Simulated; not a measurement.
# Ba3PrBr: what a guessed cell relaxes into, part 2 of 3

The task: take a trial cell of Ba3PrBr to zero force and stress.

DFT PBE, scalar-relativistic, plane waves, PAW; 4f electrons in the core of a trivalent norm-conserving potential. Earlier steps stand in the parts before.

## 3. A loose first relaxation

input.yaml, as its differences from that of step 2:

```diff
@@ -27 +27,6 @@
   eigenvalues: true
+relax:
+  adjacent_minimum: "off"
+  f_tol: 0.04
+  max_steps: 70
+  cell: { stress_tol: 0.4 }
```

On the command line:

```
> dft run input.yaml --threads 1 --pin off --max-ram 2560MiB --backend cpu --events-out ev --progress --plain --runs-dir out
```

What it wrote:

```text
Warning: RAYON_NUM_THREADS=1 ignored (pool sized by the plan → 1); use --threads N
Pr: read from a norm-conserving record beside PAW files; such a site has no one-centre terms, and under a hybrid no exact exchange with its core (scaled_semilocal), whatever hamiltonian.pseudopotentials.frozen_core_exchange says
Engine: dft, aarch64-unknown-linux-gnu
Pseudopotentials: kind: paw
Pseudopotential: Ba, paw, valence charge 10, recommended cutoff 420 eV (normal), Ba.paw
Pseudopotential: Pr, nc, valence charge 11, recommended cutoff 653.07327 eV (normal), <dir>
Pseudopotential: Br, paw, valence charge 7, recommended cutoff 420 eV (normal), Br.paw
Functional definition: PBE
  parameter kappa = 0.804
  parameter beta = 0.06672455060314922
  exchange = pbe_x(kappa = kappa, mu = beta*pi^2/3)
  correlation = pbe_c(beta = beta)
Crystal: 5 atoms, lattice volume = 183.393 Å³
Basis set: ecut = 660 eV, 7075 PW (Γ), exchange–correlation on 96×96×96 points (8 copies of the dense FFT grid, shifted against one another)
Bands: 29, of which v1, the nominal top of the filled ones, is band 24 counted from 1 (23 counted from 0)
Symmetry: 48 space group operations
Space group: Pm-3m (ITA 221), of the structure as read, at distance tolerance 5.7e-5 Å
k-points: 10 of 64
Non-local potential: Ba, projectors of the file, l = 0: 3, l = 1: 2, l = 2: 2, l = 3: 2
Non-local potential: Pr, projectors of the file, l = 0: 2, l = 1: 2, l = 2: 2, l = 3: 1
Non-local potential: Br, projectors of the file, l = 0: 2, l = 1: 2, l = 2: 2
PAW form: soft (Blöchl's): semilocal exchange-correlation on the pseudo side does not see the compensation charge
PAW one-centre angular grid: Ba, 194 points (default); XC on 64 Gauss nodes
PAW one-centre angular grid: Br, 110 points (default); XC on 64 Gauss nodes
Initial density: superposition of atomic densities (chi_scale 0.1, normalization cell, long waves kept (reshape's long-wave potential 0.01 eV rms))
Initial wavefunctions: pseudopotential atomic-orbital guess
Functional: x = pbe(κ = 0.804, μ = 0.2195149727645171), c = pbe(β = 0.06672455060314922)
SCF iter   1: F=—  HF=-21659.307355 eV  |F-HF|=—  |Δ(HF+E_count)|=         —  Δρ=1.43e-1  dr2=2.04e2  ethr=3.10e-3  ⟨swp⟩=12.0  Hψ=1904  notcnv=0
preconditioner: auto → Kerker (q_TF=auto, 2.182 Å⁻¹)  [metal: Δε(μ)=0.006 eV  Ē_g=9.183 eV  σ=0.100 eV  W_gap=0.04  n_scr=26 (ndim 8)  ℏωp=14.9 eV  f_vac=0.000  D(μ)=9.88/eV (n_scr^D=80)]
SCF iter   2: F=—  HF=-21635.040798 eV  |F-HF|=—  |Δ(HF+E_count)|=    2.43e1  Δρ=3.53e-2  dr2=1.05e1  ethr=3.10e-3  ⟨swp⟩=5.2  Hψ=891  notcnv=0  defer=3
SCF iter   3: F=—  HF=-21633.165606 eV  |F-HF|=—  |Δ(HF+E_count)|=    1.88e0  Δρ=2.05e-2  dr2=3.89e0  ethr=3.10e-3  ⟨swp⟩=3.7  Hψ=617  notcnv=0  defer=3
SCF iter   4: F=—  HF=-21632.126289 eV  |F-HF|=—  |Δ(HF+E_count)|=    1.04e0  Δρ=7.28e-3  dr2=4.81e-1  ethr=3.10e-3  ⟨swp⟩=4.5  Hψ=684  notcnv=0  defer=3
SCF iter   5: F=—  HF=-21632.029084 eV  |F-HF|=—  |Δ(HF+E_count)|=   9.72e-2  Δρ=2.89e-3  dr2=3.48e-2  ethr=1.00e-3  ⟨swp⟩=3.5  Hψ=520  notcnv=0  defer=5
SCF iter   6: F=—  HF=-21632.030099 eV  |F-HF|=—  |Δ(HF+E_count)|=   1.02e-3  Δρ=6.51e-4  dr2=1.59e-3  ethr=7.25e-5  ⟨swp⟩=3.1  Hψ=473  notcnv=0  defer=5
SCF iter   7: F=—  HF=-21632.030318 eV  |F-HF|=—  |Δ(HF+E_count)|=   2.19e-4  Δρ=1.81e-4  dr2=1.04e-4  ethr=3.31e-6  ⟨swp⟩=2.1  Hψ=460  notcnv=0  defer=5
SCF iter   8: F=—  HF=-21632.030368 eV  |F-HF|=—  |Δ(HF+E_count)|=   5.03e-5  Δρ=4.09e-5  dr2=9.29e-6  ethr=2.17e-7  ⟨swp⟩=2.4  Hψ=532  notcnv=0  defer=5
SCF iter   9: F=—  HF=-21632.030502 eV  |F-HF|=—  |Δ(HF+E_count)|=   1.34e-4  Δρ=1.68e-5  dr2=2.05e-6  ethr=1.94e-8  ⟨swp⟩=2.0  Hψ=362  notcnv=0  defer=5
SCF iter  10: F=-21632.030502 eV  HF=-21632.030502 eV  |F-HF|=3.88e-8  |Δ(HF+E_count)|=   3.47e-7  Δρ=3.78e-6  dr2=5.15e-8  ethr=2.08e-10  ⟨swp⟩=11.0  Hψ=2045  notcnv=0
SCF 1 converged in 10 iterations: F = -21632.030502 eV  dr2 = 5.15e-8
relax step   1: F+E_penalty+E_count = -21632.03050202 eV  Δ(F+E_penalty+E_count) = +0.000e0 eV  max|allowed force component| = 6.833e-29 eV/Å  Δτ_max = 0.0000 Å  P = +8.840 GPa  Ω = 183.393 Å³  (10 SCF iters, dr2 threshold 1.00e-7 eV, accepted)
Crystal: 5 atoms, lattice volume = 211.543 Å³
Basis set: ecut = 660 eV, 8217 PW (Γ), exchange–correlation on 96×96×96 points (8 copies of the dense FFT grid, shifted against one another)
Initial density: handed on by an earlier stage of this run
Initial wavefunctions: those handed on with the density
SCF iter   1: F=—  HF=-21633.963786 eV  |F-HF|=—  |Δ(HF+E_count)|=         —  Δρ=2.11e-2  dr2=5.38e0  ethr=3.10e-3  ⟨swp⟩=6.7  Hψ=1450  notcnv=0
preconditioner: auto → LDOS  [metal: Δε(μ)=0.032 eV  Ē_g=9.784 eV  σ=0.100 eV  W_gap=0.18  n_scr=32 (ndim 8)  ℏωp=14.4 eV  f_vac=0.017  D(μ)=9.38/eV (n_scr^D=80)  β→1.0]
SCF iter   2: F=—  HF=-21632.855513 eV  |F-HF|=—  |Δ(HF+E_count)|=    1.11e0  Δρ=8.86e-3  dr2=2.01e-1  ethr=3.10e-3  ⟨swp⟩=4.3  Hψ=724  notcnv=0  defer=2
SCF iter   3: F=—  HF=-21633.050372 eV  |F-HF|=—  |Δ(HF+E_count)|=   1.95e-1  Δρ=2.86e-3  dr2=2.13e-2  ethr=4.19e-4  ⟨swp⟩=2.4  Hψ=627  notcnv=0  defer=4
SCF iter   4: F=—  HF=-21633.071007 eV  |F-HF|=—  |Δ(HF+E_count)|=   2.06e-2  Δρ=1.15e-3  dr2=4.82e-3  ethr=4.44e-5  ⟨swp⟩=2.0  Hψ=548  notcnv=0  defer=4
SCF iter   5: F=—  HF=-21633.070817 eV  |F-HF|=—  |Δ(HF+E_count)|=   1.91e-4  Δρ=3.11e-4  dr2=3.34e-4  ethr=1.00e-5  ⟨swp⟩=2.2  Hψ=454  notcnv=0  defer=4
SCF iter   6: F=—  HF=-21633.071160 eV  |F-HF|=—  |Δ(HF+E_count)|=   3.43e-4  Δρ=8.59e-5  dr2=3.19e-5  ethr=6.96e-7  ⟨swp⟩=2.0  Hψ=462  notcnv=0  defer=4
SCF iter   7: F=—  HF=-21633.071188 eV  |F-HF|=—  |Δ(HF+E_count)|=   2.84e-5  Δρ=2.49e-5  dr2=4.82e-6  ethr=6.65e-8  ⟨swp⟩=2.0  Hψ=360  notcnv=0  defer=4
SCF iter   8: F=-21633.071190 eV  HF=-21633.071190 eV  |F-HF|=1.30e-8  |Δ(HF+E_count)|=   1.52e-6  Δρ=7.58e-6  dr2=3.61e-7  ethr=1.04e-9  ⟨swp⟩=7.9  Hψ=1633  notcnv=0
SCF 2 converged in 8 iterations: F = -21633.071190 eV  dr2 = 3.61e-7
relax step   2: F+E_penalty+E_count = -21633.07118972 eV  Δ(F+E_penalty+E_count) = -1.041e0 eV  max|allowed force component| = 5.396e-29 eV/Å  Δτ_max = 0.0000 Å  P = +3.663 GPa  Ω = 211.543 Å³  energy of the carried Pulay correction = -1.447e-4 eV  (8 SCF iters, dr2 threshold 5.00e-7 eV, accepted)
Crystal: 5 atoms, lattice volume = 237.218 Å³
Basis set: ecut = 660 eV, 9093 PW (Γ), exchange–correlation on 96×96×96 points (8 copies of the dense FFT grid, shifted against one another)
SCF iter   1: F=—  HF=-21633.967649 eV  |F-HF|=—  |Δ(HF+E_count)|=         —  Δρ=1.45e-2  dr2=3.01e0  ethr=3.10e-3  ⟨swp⟩=7.5  Hψ=1391  notcnv=0
preconditioner: auto → LDOS  [metal: Δε(μ)=0.057 eV  Ē_g=3.139 eV  σ=0.100 eV  W_gap=0.31  n_scr=32 (ndim 8)  ℏωp=9.0 eV  f_vac=0.041  D(μ)=9.83/eV (n_scr^D=80)  β→1.0]
SCF iter   2: F=—  HF=-21633.353827 eV  |F-HF|=—  |Δ(HF+E_count)|=   6.14e-1  Δρ=5.50e-3  dr2=1.88e-1  ethr=3.10e-3  ⟨swp⟩=3.1  Hψ=485  notcnv=0  defer=3
SCF iter   3: F=—  HF=-21633.437531 eV  |F-HF|=—  |Δ(HF+E_count)|=   8.37e-2  Δρ=2.35e-3  dr2=3.14e-2  ethr=3.92e-4  ⟨swp⟩=3.9  Hψ=630  notcnv=0  defer=3
SCF iter   4: F=—  HF=-21633.449115 eV  |F-HF|=—  |Δ(HF+E_count)|=   1.16e-2  Δρ=8.93e-4  dr2=2.31e-3  ethr=6.54e-5  ⟨swp⟩=3.0  Hψ=635  notcnv=0  defer=4
SCF iter   5: F=—  HF=-21633.450886 eV  |F-HF|=—  |Δ(HF+E_count)|=   1.77e-3  Δρ=2.27e-4  dr2=2.12e-4  ethr=4.82e-6  ⟨swp⟩=2.1  Hψ=489  notcnv=0  defer=4
SCF iter   6: F=—  HF=-21633.451168 eV  |F-HF|=—  |Δ(HF+E_count)|=   2.82e-4  Δρ=8.02e-5  dr2=3.58e-5  ethr=4.41e-7  ⟨swp⟩=2.1  Hψ=482  notcnv=0  defer=4
SCF iter   7: F=—  HF=-21633.451184 eV  |F-HF|=—  |Δ(HF+E_count)|=   1.62e-5  Δρ=1.96e-5  dr2=1.28e-6  ethr=7.46e-8  ⟨swp⟩=2.4  Hψ=547  notcnv=0  defer=4
SCF iter   8: F=-21633.451186 eV  HF=-21633.451186 eV  |F-HF|=6.59e-8  |Δ(HF+E_count)|=   1.69e-6  Δρ=5.62e-6  dr2=1.09e-7  ethr=1.04e-9  ⟨swp⟩=11.1  Hψ=1566  notcnv=0
SCF 3 converged in 8 iterations: F = -21633.451186 eV  dr2 = 1.09e-7
relax step   3: F+E_penalty+E_count = -21633.45118621 eV  Δ(F+E_penalty+E_count) = -3.800e-1 eV  max|allowed force component| = 3.729e-29 eV/Å  Δτ_max = 0.0000 Å  P = +1.430 GPa  Ω = 237.218 Å³  energy of the carried Pulay correction = -2.599e-4 eV  (8 SCF iters, dr2 threshold 5.00e-7 eV, accepted)
Crystal: 5 atoms, lattice volume = 257.158 Å³
Basis set: ecut = 660 eV, 9843 PW (Γ), exchange–correlation on 96×96×96 points (8 copies of the dense FFT grid, shifted against one another)
iter 1 solved again at ethr=2.37e-3 eV; its pass at ethr=3.10e-3 eV (dr2=1.14e0 eV) is discarded
SCF iter   1: F=—  HF=-21633.802534 eV  |F-HF|=—  |Δ(HF+E_count)|=         —  Δρ=8.60e-3  dr2=1.15e0  ethr=2.37e-3  ⟨swp⟩=1.0  Hψ=1660  notcnv=0
preconditioner: auto → LDOS  [insulator: Δε(μ)=0.102 eV  Ē_g=2.857 eV  σ=0.100 eV  W_gap=0.52  n_scr=32 (ndim 8)  ℏωp=8.7 eV  f_vac=0.052  D(μ)=8.05/eV (n_scr^D=56)  ε∞_Penn≈10.2  β→1.0]
SCF iter   2: F=—  HF=-21633.562747 eV  |F-HF|=—  |Δ(HF+E_count)|=   2.40e-1  Δρ=3.28e-3  dr2=8.11e-2  ethr=2.37e-3  ⟨swp⟩=3.0  Hψ=467  notcnv=0
SCF iter   3: F=—  HF=-21633.578735 eV  |F-HF|=—  |Δ(HF+E_count)|=   1.60e-2  Δρ=1.40e-3  dr2=1.07e-2  ethr=1.69e-4  ⟨swp⟩=2.0  Hψ=579  notcnv=0  defer=3
SCF iter   4: F=—  HF=-21633.581637 eV  |F-HF|=—  |Δ(HF+E_count)|=   2.90e-3  Δρ=5.10e-4  dr2=9.22e-4  ethr=2.22e-5  ⟨swp⟩=2.3  Hψ=502  notcnv=0  defer=3
SCF iter   5: F=—  HF=-21633.582301 eV  |F-HF|=—  |Δ(HF+E_count)|=   6.64e-4  Δρ=1.28e-4  dr2=7.61e-5  ethr=1.92e-6  ⟨swp⟩=2.0  Hψ=526  notcnv=0  defer=3
SCF iter   6: F=—  HF=-21633.582521 eV  |F-HF|=—  |Δ(HF+E_count)|=   2.19e-4  Δρ=3.95e-5  dr2=7.34e-6  ethr=1.59e-7  ⟨swp⟩=2.8  Hψ=519  notcnv=0  defer=3
SCF iter   7: F=—  HF=-21633.582528 eV  |F-HF|=—  |Δ(HF+E_count)|=   7.25e-6  Δρ=1.07e-5  dr2=5.34e-7  ethr=1.53e-8  ⟨swp⟩=2.0  Hψ=470  notcnv=0  defer=3
SCF iter   8: F=-21633.582529 eV  HF=-21633.582529 eV  |F-HF|=3.71e-8  |Δ(HF+E_count)|=   5.03e-7  Δρ=5.02e-6  dr2=9.16e-8  ethr=1.04e-9  ⟨swp⟩=10.2  Hψ=1488  notcnv=0
SCF 4 converged in 8 iterations: F = -21633.582529 eV  dr2 = 9.16e-8
relax step   4: F+E_penalty+E_count = -21633.58252855 eV  Δ(F+E_penalty+E_count) = -1.313e-1 eV  max|allowed force component| = 4.428e-29 eV/Å  Δτ_max = 0.0000 Å  P = +0.663 GPa  Ω = 257.158 Å³  energy of the carried Pulay correction = -3.402e-4 eV  (8 SCF iters, dr2 threshold 5.00e-7 eV, accepted)
Crystal: 5 atoms, lattice volume = 287.163 Å³
Basis set: ecut = 660 eV, 11067 PW (Γ), exchange–correlation on 96×96×96 points (8 copies of the dense FFT grid, shifted against one another)
SCF iter   1: F=—  HF=-21633.951066 eV  |F-HF|=—  |Δ(HF+E_count)|=         —  Δρ=1.03e-2  dr2=2.03e0  ethr=3.10e-3  ⟨swp⟩=8.0  Hψ=1399  notcnv=0
preconditioner: auto → LDOS  [metal: Δε(μ)=0.040 eV  Ē_g=2.717 eV  σ=0.100 eV  W_gap=0.21  n_scr=32 (ndim 8)  ℏωp=8.2 eV  f_vac=0.081  D(μ)=8.02/eV (n_scr^D=56)  β→1.0]
SCF iter   2: F=—  HF=-21633.554524 eV  |F-HF|=—  |Δ(HF+E_count)|=   3.97e-1  Δρ=4.58e-3  dr2=1.35e-1  ethr=3.10e-3  ⟨swp⟩=2.9  Hψ=508  notcnv=0  defer=1
SCF iter   3: F=—  HF=-21633.579018 eV  |F-HF|=—  |Δ(HF+E_count)|=   2.45e-2  Δρ=1.85e-3  dr2=2.13e-2  ethr=2.81e-4  ⟨swp⟩=2.7  Hψ=587  notcnv=0  defer=1
SCF iter   4: F=—  HF=-21633.583460 eV  |F-HF|=—  |Δ(HF+E_count)|=   4.44e-3  Δρ=7.11e-4  dr2=2.62e-3  ethr=4.44e-5  ⟨swp⟩=2.0  Hψ=495  notcnv=0  defer=1
SCF iter   5: F=—  HF=-21633.584929 eV  |F-HF|=—  |Δ(HF+E_count)|=   1.47e-3  Δρ=1.89e-4  dr2=1.35e-4  ethr=5.45e-6  ⟨swp⟩=2.0  Hψ=534  notcnv=0  defer=1
SCF iter   6: F=—  HF=-21633.585277 eV  |F-HF|=—  |Δ(HF+E_count)|=   3.48e-4  Δρ=5.67e-5  dr2=1.88e-5  ethr=2.82e-7  ⟨swp⟩=2.3  Hψ=469  notcnv=0  defer=1
SCF iter   7: F=—  HF=-21633.585307 eV  |F-HF|=—  |Δ(HF+E_count)|=   2.99e-5  Δρ=1.82e-5  dr2=2.04e-6  ethr=3.92e-8  ⟨swp⟩=2.5  Hψ=460  notcnv=0  defer=1
SCF iter   8: F=-21633.585309 eV  HF=-21633.585309 eV  |F-HF|=5.00e-8  |Δ(HF+E_count)|=   1.61e-6  Δρ=8.54e-6  dr2=2.28e-7  ethr=1.04e-9  ⟨swp⟩=10.8  Hψ=1788  notcnv=0
SCF 5 converged in 8 iterations: F = -21633.585309 eV  dr2 = 2.28e-7
relax step   5: F+E_penalty+E_count = -21633.58530862 eV  Δ(F+E_penalty+E_count) = -2.780e-3 eV  max|allowed force component| = 1.253e-29 eV/Å  Δτ_max = 0.0000 Å  P = -0.555 GPa  Ω = 287.163 Å³  energy of the carried Pulay correction = -4.487e-4 eV  (8 SCF iters, dr2 threshold 5.00e-7 eV, accepted)
Crystal: 5 atoms, lattice volume = 272.675 Å³
Basis set: ecut = 660 eV, 10443 PW (Γ), exchange–correlation on 96×96×96 points (8 copies of the dense FFT grid, shifted against one another)
iter 1 solved again at ethr=6.34e-4 eV; its pass at ethr=3.10e-3 eV (dr2=3.05e-1 eV) is discarded
SCF iter   1: F=—  HF=-21633.679752 eV  |F-HF|=—  |Δ(HF+E_count)|=         —  Δρ=4.31e-3  dr2=3.08e-1  ethr=6.34e-4  ⟨swp⟩=1.0  Hψ=1572  notcnv=0
preconditioner: auto → LDOS  [metal: Δε(μ)=0.086 eV  Ē_g=2.341 eV  σ=0.100 eV  W_gap=0.42  n_scr=32 (ndim 8)  ℏωp=8.4 eV  f_vac=0.030  D(μ)=6.14/eV (n_scr^D=32)  β→1.0]
SCF iter   2: F=—  HF=-21633.617270 eV  |F-HF|=—  |Δ(HF+E_count)|=   6.25e-2  Δρ=2.10e-3  dr2=2.61e-2  ethr=6.34e-4  ⟨swp⟩=2.7  Hψ=510  notcnv=0
SCF iter   3: F=—  HF=-21633.613142 eV  |F-HF|=—  |Δ(HF+E_count)|=   4.13e-3  Δρ=9.29e-4  dr2=6.86e-3  ethr=5.44e-5  ⟨swp⟩=2.0  Hψ=537  notcnv=0  defer=1
SCF iter   4: F=—  HF=-21633.612354 eV  |F-HF|=—  |Δ(HF+E_count)|=   7.88e-4  Δρ=2.09e-4  dr2=1.69e-4  ethr=1.43e-5  ⟨swp⟩=2.1  Hψ=468  notcnv=0  defer=1
SCF iter   5: F=—  HF=-21633.612680 eV  |F-HF|=—  |Δ(HF+E_count)|=   3.26e-4  Δρ=6.28e-5  dr2=1.30e-5  ethr=3.51e-7  ⟨swp⟩=2.3  Hψ=536  notcnv=0  defer=1
SCF iter   6: F=—  HF=-21633.612695 eV  |F-HF|=—  |Δ(HF+E_count)|=   1.45e-5  Δρ=1.70e-5  dr2=1.37e-6  ethr=2.70e-8  ⟨swp⟩=3.0  Hψ=603  notcnv=0  defer=1
SCF iter   7: F=-21633.612696 eV  HF=-21633.612696 eV  |F-HF|=5.19e-8  |Δ(HF+E_count)|=   1.03e-6  Δρ=4.10e-6  dr2=7.97e-8  ethr=1.04e-9  ⟨swp⟩=11.0  Hψ=1558  notcnv=0
SCF 6 converged in 7 iterations: F = -21633.612696 eV  dr2 = 7.97e-8
relax step   6: F+E_penalty+E_count = -21633.61269605 eV  Δ(F+E_penalty+E_count) = -2.739e-2 eV  max|allowed force component| = 6.718e-30 eV/Å  Δτ_max = 0.0000 Å  P = -0.028 GPa  Ω = 272.675 Å³  energy of the carried Pulay correction = -3.980e-4 eV  (7 SCF iters, dr2 threshold 5.00e-7 eV, accepted)
Basis set: ecut = 660 eV, 10443 PW (Γ), exchange–correlation on 120×120×120 points (8 copies of the dense FFT grid, shifted against one another)
Initial wavefunctions: pseudopotential atomic-orbital guess (no wavefunctions were taken with the density)
iter 1 solved again at ethr=7.76e-7 eV; its pass at ethr=3.10e-3 eV (dr2=3.73e-4 eV) is discarded
SCF iter   1: F=—  HF=-21633.627865 eV  |F-HF|=—  |Δ(HF+E_count)|=         —  Δρ=3.24e-4  dr2=3.01e-5  ethr=7.76e-7  ⟨swp⟩=4.4  Hψ=2512  notcnv=0
preconditioner: auto → LDOS  [metal: Δε(μ)=0.105 eV  Ē_g=2.469 eV  σ=0.100 eV  W_gap=0.47  n_scr=32 (ndim 8)  ℏωp=8.4 eV  f_vac=0.045  D(μ)=6.24/eV (n_scr^D=32)  β→1.0]
SCF iter   2: F=—  HF=-21633.627979 eV  |F-HF|=—  |Δ(HF+E_count)|=   1.14e-4  Δρ=2.73e-5  dr2=4.14e-7  ethr=6.26e-8  ⟨swp⟩=2.0  Hψ=532  notcnv=0
SCF iter   3: F=—  HF=-21633.627917 eV  |F-HF|=—  |Δ(HF+E_count)|=   6.15e-5  Δρ=2.13e-6  dr2=1.64e-8  ethr=8.62e-10  ⟨swp⟩=2.2  Hψ=539  notcnv=0
SCF iter   4: F=-21633.627917 eV  HF=-21633.627917 eV  |F-HF|=1.50e-9  |Δ(HF+E_count)|=  8.66e-10  Δρ=7.70e-7  dr2=2.88e-9  ethr=6.67e-12  ⟨swp⟩=7.7  Hψ=1409  notcnv=0
SCF 7 converged in 4 iterations: F = -21633.627917 eV  dr2 = 2.88e-9
relax step   7: F+E_penalty+E_count = -21633.62791704 eV  Δ(F+E_penalty+E_count) = -1.522e-2 eV  max|allowed force component| = 7.613e-30 eV/Å  Δτ_max = 0.0000 Å  P = +0.072 GPa  Ω = 272.675 Å³  stress off target by 7.18e-2 GPa  SCF on the basis re-selected at this cell (its energy is not comparable with the rows above)  (4 SCF iters)
basis re-selected at this cell: Δ(F+E_penalty+E_count) = -1.522e-2 eV, ΔP = +0.099 GPa vs the last step (what re-selecting the basis moved, of the pressure what is left beyond the Pulay correction that the steps carried, after the strain that the cell walked since its last selection, with what the two solves' SCF thresholds leave and, on support functions, any second-order correction that the steps lacked; it is no measure of the basis error at this ecutwfc). The dense FFT grid was sized anew with the basis: this SCF ran on 60×60×60 points, the steps before it on 48×48×48, so part of this shift can come from that change (see relax.cell in the input reference). This SCF's stress stands 7.18e-2 GPa from its target on what of the cell is left free (relax.cell.stress_tol is 4.00e-1 GPa) and its largest allowed force component is 7.61e-30 eV/Å (relax.f_tol is 4.00e-2 eV/Å): within both
SCF converged after 4 iterations
Free energy (F): -21633.627917 eV
Harris-Foulkes:  -21633.627917 eV  (|F-HF|=1.50e-9)
Internal energy: -21633.596712 eV  (E = F + TS)
E sigma→0 (E₀):  -21633.612314 eV
Entropy (-TS):   -0.031205 eV (-6.241 meV/atom)
Fermi energy:    5.699794 eV
--- Per-component energies (eV) ---
  E_band       = -384.672639
  E_kinetic    = 877.055450
  E_local      = -2320.751901  (includes V_loc(G=0)·N_el)
  E_nonlocal   = 304.492765
  E_hartree    = 778.765548
  E_xc         = -1000.820258
  E_vxc        = -683.825548  (∫ρ·V_xc dr)
  E_paw        = -17924.593036  (= ΣΔE_a)
  E_vpaw       = -119.175796  (= ΣTr[D̂ρ^β])
  E_aug_tail   = -0.000001  (compensation charges beyond the density's cutoff)
  E_ewald      = -2347.745279
  E_smearing   = -0.031205  (= −TS)
  E_closure    = 0.000000  (closes the sum)
  Σ components = -21633.627917   (vs F -21633.627917, Δ=0.00e0)
--- Forces (eV/Å), atoms counted from 1 ---
  atom   1  Ba     0.00000000     0.00000000    -0.00000000
  atom   2  Ba    -0.00000000    -0.00000000     0.00000000
  atom   3  Ba     0.00000000    -0.00000000     0.00000000
  atom   4  Pr    -0.00000000    -0.00000000     0.00000000
  atom   5  Br    -0.00000000    -0.00000000    -0.00000000
  max |Σ_I F_I| component: 1.45e-29 eV/Å
--- Stress (GPa, compression-positive) ---
        0.071817       0.000000       0.000000
        0.000000       0.071817      -0.000000
        0.000000      -0.000000       0.071817
  P = ⅓ Tr σ = 0.0718 GPa (0.718 kbar)
--- Band table (eV; the first three rows and the last of 10) ---
  k-point 0: bands = ["-30.3078", "-23.0528", "-23.0382", "-23.0382", "-12.6493", "-12.6493", "-12.6493", "-9.1816", "-8.2723", "-8.2723", "-8.2723", "-8.2416", "-8.2416", "-8.2416", "-7.9750", "-7.9750", "-7.9750", "2.5953", "2.5953", "2.5953", "3.7614", "4.5824", "4.5824", "4.5824", "5.4425", "5.4425", "6.0458", "6.3141", "6.3141"]
  k-point 1: bands = ["-30.3074", "-23.0531", "-23.0433", "-23.0381", "-12.6477", "-12.6477", "-12.5475", "-9.1843", "-8.2750", "-8.2707", "-8.2707", "-8.2484", "-8.2484", "-8.2434", "-8.1811", "-7.9769", "-7.9769", "2.4598", "2.5739", "2.5739", "4.1725", "4.6188", "4.9005", "4.9005", "5.5167", "5.6730", "6.3813", "6.5368", "6.6268"]
  k-point 2: bands = ["-30.3070", "-23.0539", "-23.0479", "-23.0381", "-12.6461", "-12.6461", "-12.4377", "-9.1870", "-8.4067", "-8.2677", "-8.2677", "-8.2613", "-8.2568", "-8.2568", "-8.2452", "-7.9787", "-7.9787", "2.3534", "2.5539", "2.5539", "4.6172", "4.6574", "5.3867", "5.3867", "5.5776", "5.6868", "6.6758", "6.9626", "7.0288"]
  k-point 9: bands = ["-30.3052", "-23.0539", "-23.0539", "-23.0539", "-12.4315", "-12.4315", "-12.4315", "-9.1797", "-8.5352", "-8.3798", "-8.3798", "-8.3798", "-8.3394", "-8.3394", "-8.1578", "-8.1578", "-8.1578", "2.5286", "2.5286", "2.5286", "5.5685", "5.5685", "5.5685", "6.3346", "6.4862", "6.4862", "6.4862", "7.3042", "7.3042"]
--- Relaxed structure (6 steps of the walk, 6 accepted, 1 SCFs on fresh bases) ---
  F+E_penalty+E_count = -21633.62791704 eV   max|allowed force component| = 7.613e-30 eV/Å   (the final SCF, on the basis selected at the relaxed cell)
  cell:  # Å, volume = 272.6748 Å³
    - [6.484576938324651, -5.421693411152609e-33, 4.4938365369035494e-33]
    - [-4.651321433397714e-33, 6.484576938324651, 2.5679065925163143e-34]
    - [4.2370458776519196e-33, 2.5679065925163143e-34, 6.484576938324651]
  atoms:
    - { symbol: Ba, position: [3.672327899908899e-36, 0.5, 0.5] }
    - { symbol: Ba, position: [0.5, -1.2005687367308277e-36, 0.5] }
    - { symbol: Ba, position: [0.5, 0.5, 4.5904098746878584e-37] }
    - { symbol: Pr, position: [0.5, 0.5, 0.5] }
    - { symbol: Br, position: [-1.2711904267617935e-36, 6.21470875355297e-36, -7.062169041054639e-38] }
```

Run time: 47 s. Hardware: 1 thread of Arm Neoverse V2, shared host; peak memory 0.63 GiB.

Step by step:

```csv
step,E - E(step 1) (eV/cell),largest force component (eV/Å),pressure (GPa),volume (Å³)
1,0.0000,0.0000,8.84,183.39
2,-1.0407,0.0000,3.66,211.54
3,-1.4207,0.0000,1.43,237.22
4,-1.5520,0.0000,0.66,257.16
5,-1.5548,0.0000,-0.55,287.16
6,-1.5822,0.0000,-0.03,272.67
7,-1.5974,0.0000,0.07,272.67
```

Step 1 is the start. Step 7 repeats the geometry before it on a plane-wave basis chosen anew for that cell, so its energy need not be comparable with the rows above.

|  | before | after | change |
| --- | --- | --- | --- |
| a (Å) | 5.681 | 6.485 | +14.1 % |
| b (Å) | 5.681 | 6.485 | +14.1 % |
| c (Å) | 5.681 | 6.485 | +14.1 % |
| volume (Å³/atom) | 36.68 | 54.53 | +48.7 % |
| shortest distance (Å) | 2.841 | 3.242 | +14.1 % |
| space group (0.01 Å) | Pm-3m | Pm-3m | same |

The run keeps the 48 symmetry operations of the start, so it could not have lowered the symmetry.

(Part 2 of 3 ends here.)
